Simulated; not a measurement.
# C5H11NO (pivalamide) at CCSD(T)/6-31G(d) (spherical functions)

Aim: the energy change on altering one bond length of C5H11NO (pivalamide) at CCSD(T)/6-31G* (spherical functions), from 2 runs. 

The calculation is run with an electronic-structure code.

41 further runs of the same task are left out: 41 set aside as unsound or not needed. Runs told in other sessions of the task aren't counted.

**1. The molecule**

The species is C5H11NO (18 atoms), meant as a singlet with charge 0. SMILES: `CC(C)(C)C(N)=O`. The coordinates come from a PBE0-D4/def2-TZVP relaxation. This is one conformer, not always the lowest.

Some bond lengths: C1–C2 1.530 Å, C2–C3 1.522 Å, C2–C4 1.530 Å, C2–C5 1.535 Å, C5–N6 1.357 Å, C5–O7 1.213 Å, C1–H8 1.093 Å, C1–H9 1.092 Å, C1–H10 1.093 Å, C3–H11 1.090 Å, C3–H12 1.093 Å, C3–H13 1.091 Å, C4–H14 1.092 Å, C4–H15 1.093 Å, C4–H16 1.093 Å, N6–H17 1.002 Å. Some angles: C1–C2–C3 109.5°, C1–C2–C4 110.0°, C1–C2–C5 109.8°, C3–C2–C4 109.5°, C3–C2–C5 108.5°, C4–C2–C5 109.5°, C2–C5–N6 115.8°, C2–C5–O7 122.9°, N6–C5–O7 121.3°, C2–C1–H8 109.7°.

**2. The energy at CCSD(T)/6-31G(d) (spherical functions)**

Contents of job.yaml:

```yaml
crystal:
  periodic: [false, false, false]
  atoms:
    - {symbol: C, position_ang: [0.918060, 0.700260, 0.996660]}
    - {symbol: C, position_ang: [0.192170, -0.181260, -0.022070]}
    - {symbol: C, position_ang: [1.208200, -1.020090, -0.784020]}
    - {symbol: C, position_ang: [-0.797590, -1.102890, 0.694390]}
    - {symbol: C, position_ang: [-0.562240, 0.700160, -1.026400]}
    - {symbol: "N", position_ang: [-1.501100, 1.525570, -0.497840]}
    - {symbol: O, position_ang: [-0.347760, 0.672000, -2.220030]}
    - {symbol: H, position_ang: [1.509780, 0.074700, 1.669990]}
    - {symbol: H, position_ang: [1.596660, 1.397820, 0.500400]}
    - {symbol: H, position_ang: [0.228230, 1.282520, 1.612750]}
    - {symbol: H, position_ang: [0.718610, -1.650840, -1.526710]}
    - {symbol: H, position_ang: [1.755670, -1.658930, -0.086270]}
    - {symbol: H, position_ang: [1.921760, -0.387790, -1.313600]}
    - {symbol: H, position_ang: [-1.354060, -1.713230, -0.020580]}
    - {symbol: H, position_ang: [-0.256340, -1.776160, 1.364200]}
    - {symbol: H, position_ang: [-1.520540, -0.549250, 1.298660]}
    - {symbol: H, position_ang: [-1.692860, 1.569210, 0.484550]}
    - {symbol: H, position_ang: [-2.016650, 2.118190, -1.124070]}
basis:
  gaussian: {orbitals: 6-31G_st_-spherical.json}
correlation: {method: ccsd_t, frozen_orbitals: {C: 1, H: 0, "N": 1, O: 1}}
accuracy: high
scf: {omitted_lower_state_checks: [cluster_reference, increment]}
```

The basis set 6-31G* is read from a file made from the Basis Set Exchange's data (not shown).

Started as:

```
$ dft run job.yaml --threads 1 --pin off --max-ram 3480MiB --events-out events.jsonl --progress --plain --runs-dir runs
```

The program printed:

```text
Warning: RAYON_NUM_THREADS=1 ignored (pool sized by the plan → 1); use --threads N
Functional definition: HF
  name "HF"
  exchange = exact_x
  correlation = 0
these checks for a lower state are left out or cut short: cluster_reference, increment
3081 factors; integrals over basis functions are off by at most 3.2e-9 eV
mean field evaluation 1: about -8840.3872 eV, gradient 4.6e1 eV
mean field evaluation 2: about -8840.5356 eV, gradient 4.7e1 eV
mean field evaluation 4: about -8845.6344 eV, gradient 6.1e0 eV
mean field evaluation 8: about -8845.7383 eV, gradient 4.0e-1 eV
mean field -8845.73971502 eV, -325.0749386694 hartree, gradient 6.0e-8 eV, S^2 0.000000; 0 other end points of the search recorded, 0 dependent functions left out
7 core orbitals not correlated: weight in the atoms' cores, before any rotation towards them, 1.000 or more for the frozen orbitals, at most 0.000 for the correlated occupied ones
reference -8845.73971502 eV, -325.0749386694 hartree; 21, 21 occupied and 92, 92 virtual orbitals, 3081 factors
second order -26.77332341 eV of doubles, -0.00000000 eV of singles
cycle   1  -27.53561025 eV  change   -7.6e-1 eV  update   1.3e-1
cycle   2  -28.25948568 eV  change   -7.2e-1 eV  update   3.8e-2
cycle   3  -28.46428550 eV  change   -2.0e-1 eV  update   2.0e-2
cycle   4  -28.46749878 eV  change   -3.2e-3 eV  update   4.8e-3
cycle   5  -28.46614618 eV  change    1.4e-3 eV  update   2.0e-3
cycle   6  -28.46630042 eV  change   -1.5e-4 eV  update   6.3e-4
cycle   7  -28.46582610 eV  change    4.7e-4 eV  update   2.1e-4
cycle   8  -28.46569594 eV  change    1.3e-4 eV  update   6.4e-5
cycle   9  -28.46570097 eV  change   -5.0e-6 eV  update   2.8e-5
cycle  10  -28.46569970 eV  change    1.3e-6 eV  update   8.0e-6
cycle  11  -28.46569607 eV  change    3.6e-6 eV  update   3.4e-6
cycle  12  -28.46570024 eV  change   -4.2e-6 eV  update   1.5e-6
cycle  13  -28.46570106 eV  change   -8.2e-7 eV  update   5.1e-7
cycle  14  -28.46570189 eV  change   -8.3e-7 eV  update   2.3e-7
cycle  15  -28.46570207 eV  change   -1.8e-7 eV  update   8.6e-8
cycle  16  -28.46570207 eV  change   -4.9e-9 eV  update   4.8e-8
cycle  17  -28.46570205 eV  change    2.5e-8 eV  update   3.3e-8
cycle  18  -28.46570200 eV  change    5.0e-8 eV  update   1.4e-7
cycle  19  -28.46570201 eV  change   -7.9e-9 eV  update   2.9e-8
cycle  20  -28.46570200 eV  change    3.2e-9 eV  update   8.6e-9
cycle  21  -28.46570200 eV  change    4.1e-9 eV  update   3.8e-9
cycle  22  -28.46570200 eV  change   6.9e-10 eV  update   1.8e-9
perturbative correction -0.86592083 eV, -0.0318220037 hartree
Total energy: -8875.07133786 eV, -326.1528559268 hartree
Checks for a lower state left out: cluster_reference, increment
```

Run time: 3.7 min. Hardware: 1 thread of Arm Neoverse V1, shared host; peak memory 1.5 GiB.

**3. The distorted shape, same level**

Contents of run.yaml:

```yaml
crystal:
  periodic: [false, false, false]
  atoms:
    - {symbol: C, position_ang: [1.021566, 0.612894, 0.904218]}
    - {symbol: C, position_ang: [0.295676, -0.268626, -0.114512]}
    - {symbol: C, position_ang: [1.311706, -1.107456, -0.876462]}
    - {symbol: C, position_ang: [-0.694084, -1.190256, 0.601948]}
    - {symbol: C, position_ang: [-0.458734, 0.612794, -1.118842]}
    - {symbol: "N", position_ang: [-1.397594, 1.438204, -0.590282]}
    - {symbol: O, position_ang: [-0.244254, 0.584634, -2.312472]}
    - {symbol: H, position_ang: [1.613286, -0.012666, 1.577548]}
    - {symbol: H, position_ang: [1.700166, 1.310454, 0.407958]}
    - {symbol: H, position_ang: [0.228230, 1.282520, 1.612750]}
    - {symbol: H, position_ang: [0.822116, -1.738206, -1.619152]}
    - {symbol: H, position_ang: [1.859176, -1.746296, -0.178712]}
    - {symbol: H, position_ang: [2.025266, -0.475156, -1.406042]}
    - {symbol: H, position_ang: [-1.250554, -1.800596, -0.113022]}
    - {symbol: H, position_ang: [-0.152834, -1.863526, 1.271758]}
    - {symbol: H, position_ang: [-1.417034, -0.636616, 1.206218]}
    - {symbol: H, position_ang: [-1.589354, 1.481844, 0.392108]}
    - {symbol: H, position_ang: [-1.913144, 2.030824, -1.216512]}
basis:
  gaussian: {orbitals: 6-31G_st_-spherical.json}
correlation: {method: ccsd_t, frozen_orbitals: {C: 1, H: 0, "N": 1, O: 1}}
accuracy: high
scf: {omitted_lower_state_checks: [cluster_reference, increment]}
```

The basis set 6-31G* is read from a file made from the Basis Set Exchange's data (not shown).

Started as:

```
$ dft run run.yaml --threads 1 --pin off --max-ram 3480MiB --events-out events.jsonl --progress --plain --runs-dir runs
```

The program printed:

```text
Warning: RAYON_NUM_THREADS=1 ignored (pool sized by the plan → 1); use --threads N
[... 4 set-up lines as earlier in the session ...]
these checks for a lower state are left out or cut short: cluster_reference, increment
3081 factors; integrals over basis functions are off by at most 3.2e-9 eV
mean field evaluation 1: about -8839.9987 eV, gradient 4.6e1 eV
mean field evaluation 2: about -8840.1477 eV, gradient 4.6e1 eV
mean field evaluation 4: about -8845.2427 eV, gradient 6.1e0 eV
mean field evaluation 8: about -8845.3461 eV, gradient 4.0e-1 eV
mean field -8845.34755811 eV, -325.0605271686 hartree, gradient 5.7e-8 eV, S^2 0.000000; 0 other end points of the search recorded, 0 dependent functions left out
7 core orbitals not correlated: weight in the atoms' cores, before any rotation towards them, 1.000 or more for the frozen orbitals, at most 0.000 for the correlated occupied ones
reference -8845.34755811 eV, -325.0605271686 hartree; 21, 21 occupied and 92, 92 virtual orbitals, 3081 factors
second order -26.83246452 eV of doubles, -0.00000000 eV of singles
cycle   1  -27.59412110 eV  change   -7.6e-1 eV  update   1.3e-1
cycle   2  -28.33281940 eV  change   -7.4e-1 eV  update   3.8e-2
cycle   3  -28.54261081 eV  change   -2.1e-1 eV  update   2.0e-2
cycle   4  -28.54644612 eV  change   -3.8e-3 eV  update   4.9e-3
cycle   5  -28.54517258 eV  change    1.3e-3 eV  update   2.0e-3
cycle   6  -28.54534452 eV  change   -1.7e-4 eV  update   6.3e-4
cycle   7  -28.54488503 eV  change    4.6e-4 eV  update   2.2e-4
cycle   8  -28.54475914 eV  change    1.3e-4 eV  update   6.5e-5
cycle   9  -28.54476456 eV  change   -5.4e-6 eV  update   2.9e-5
cycle  10  -28.54476326 eV  change    1.3e-6 eV  update   8.2e-6
cycle  11  -28.54475913 eV  change    4.1e-6 eV  update   3.6e-6
cycle  12  -28.54476306 eV  change   -3.9e-6 eV  update   1.7e-6
cycle  13  -28.54476383 eV  change   -7.7e-7 eV  update   5.8e-7
cycle  14  -28.54476485 eV  change   -1.0e-6 eV  update   2.8e-7
cycle  15  -28.54476505 eV  change   -2.0e-7 eV  update   1.1e-7
cycle  16  -28.54476506 eV  change   -1.5e-8 eV  update   6.6e-8
cycle  17  -28.54476507 eV  change   -1.4e-9 eV  update   4.3e-8
cycle  18  -28.54476494 eV  change    1.3e-7 eV  update   1.4e-7
cycle  19  -28.54476490 eV  change    3.5e-8 eV  update   3.1e-8
cycle  20  -28.54476489 eV  change    1.1e-8 eV  update   1.1e-8
cycle  21  -28.54476488 eV  change    6.8e-9 eV  update   5.1e-9
cycle  22  -28.54476488 eV  change   8.1e-10 eV  update   2.3e-9
perturbative correction -0.87717955 eV, -0.0322357538 hartree
Total energy: -8874.76950254 eV, -326.1417636834 hartree
Checks for a lower state left out: cluster_reference, increment
```

Run time: 3 min. Hardware: 1 thread of Arm Neoverse V1, shared host; peak memory 1.5 GiB.

**4. What came out**

At CCSD(T)/6-31G* (spherical functions), 7 core orbitals frozen:

| quantity | value |
| --- | --- |
| first shape: total energy | -326.15286 Eh |
| first shape: correlation energy (7 core orbitals frozen) | -1077.9 mEh |
| first shape: (T) correction | -31.82 mEh |
| first shape: T1 diagnostic | 0.012 |
| distorted shape: total energy | -326.14176 Eh |
| distorted shape: correlation energy (7 core orbitals frozen) | -1081.2 mEh |
| distorted shape: (T) correction | -32.24 mEh |
| distorted shape: T1 diagnostic | 0.012 |
| energy change with the C1–H10 bond stretched from 1.093 to 1.257 Å | 0.302 eV |

In words: With the C1–H10 bond stretched from 1.093 to 1.257 Å the energy rises by 0.30 eV (29.1 kJ/mol). The first shape isn't relaxed at this level, so the change isn't measured from a minimum. The triples (first shape) make up 3.0 % of the correlation energy. The triples (distorted shape) make up 3.0 % of the correlation energy.
